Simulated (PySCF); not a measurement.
**RbF (SMILES [F][Rb]) at wB97M-V/def2-TZVP (core potential)**

Aim: the vertical singlet–triplet gap of RbF at wB97M-V/def2-TZVP (core potential), from 2 runs. 

The calculation is run with PySCF 2.14.0.

5 further runs of the same task are left out: 5 set aside as unsound or not needed.

## (1) The molecule

The species is RbF (2 atoms), meant as a singlet with charge 0. SMILES: `[F][Rb]`. Geometry: a GFN2-xTB relaxation, a rough one for these elements and not checked as a minimum.

Bond lengths: F1–Rb2 2.198 Å.

## (2) A single-point energy at wB97M-V/def2-TZVP (core potential)

Input file run.py:

```python
from pyscf import gto, dft

mol = gto.Mole()
mol.atom = '''
F      0.000000     0.000000     0.000000
Rb     0.000000     0.000000     4.152843
'''
mol.ecp = {'Rb': 'def2-svp'}
mol.unit = 'bohr'
mol.basis = 'def2-tzvp'
mol.charge = 0
mol.verbose = 3
mol.max_memory = 1860
mol.build()

ks = dft.RKS(mol)
ks.xc = 'wb97m-v'
ks.nlcgrids.level = 1
ks.conv_tol = 1e-10
ks.grids.level = 5
ks.kernel()
if not ks.converged:
    ks = ks.newton().run(ks.mo_coeff, ks.mo_occ)

e_final = ks.e_tot
print('Final energy', e_final)
```

Launch:

```
$ OMP_NUM_THREADS=1 python run.py
```

What it wrote:

```text
converged SCF energy = -123.940243707085
Final energy -123.94024370708482
```

It took 18 s on 1 thread of Arm Neoverse V1, shared host; peak memory 0.34 GiB.

## (3) The triplet

Input file calc.py:

```python
from pyscf import gto, dft

mol = gto.Mole()
mol.atom = 'F 0.000000 0.000000 0.000000; Rb 0.000000 0.000000 2.197590'
mol.verbose = 3
mol.spin = 2
mol.ecp = {'Rb': 'def2-svp'}
mol.basis = 'def2-tzvp'
mol.max_memory = 1860
mol.build()

calc0 = dft.UKS(mol, xc='wb97m-v')
calc0.conv_tol = 1e-10
calc0.nlcgrids.level = 1
calc0.grids.level = 5
calc0.kernel()
if not calc0.converged:
    calc0 = calc0.newton().run(calc0.mo_coeff, calc0.mo_occ)

etot = calc0.e_tot
print('Final energy', etot)
```

Launch:

```
$ OMP_NUM_THREADS=1 python calc.py
```

What it wrote:

```text
WARN: HOMO -0.167115069988824 >= LUMO -0.664917812635531

WARN: HOMO -0.134172238492461 >= LUMO -0.204203870735498

WARN: HOMO -0.140271277998671 >= LUMO -0.213651516437402

WARN: HOMO -0.138914405321692 >= LUMO -0.211997725858325

WARN: HOMO -0.138492512093627 >= LUMO -0.211015776866731

WARN: HOMO -0.13841827014118 >= LUMO -0.211634756242063

WARN: HOMO -0.138388471115817 >= LUMO -0.211561208622584

WARN: HOMO -0.138367618724978 >= LUMO -0.211625559470072

WARN: HOMO -0.138366059364614 >= LUMO -0.211618568205537

WARN: HOMO -0.138365460559953 >= LUMO -0.211619168442652

WARN: HOMO -0.138365489096742 >= LUMO -0.2116173955609

WARN: HOMO -0.138365544097951 >= LUMO -0.211617154210153

converged SCF energy = -123.73827344924  <S^2> = 2.0020422  2S+1 = 3.0013611
Final energy -123.73827344924038
```

It took 25 s on 1 thread of Arm Neoverse V1, shared host; peak memory 0.34 GiB.

## (4) What came out

Level: wB97M-V/def2-TZVP (core potential).

| quantity | value |
| --- | --- |
| singlet: total energy | -123.94024 Eh |
| singlet: dipole moment | 8.27 D |
| singlet: HOMO energy | -8.73 eV |
| singlet: LUMO energy | -0.56 eV |
| singlet: HOMO–LUMO gap | 8.17 eV |
| triplet: total energy | -123.73827 Eh |
| triplet: dipole moment | 1.60 D |
| triplet: HOMO energy (highest over α and β) | -3.77 eV |
| triplet: ⟨S²⟩ | 2.002 |
| vertical energy of the triplet above the singlet | 5.496 eV |

At this shape the triplet lies 5.50 eV (530 kJ/mol) above the singlet.
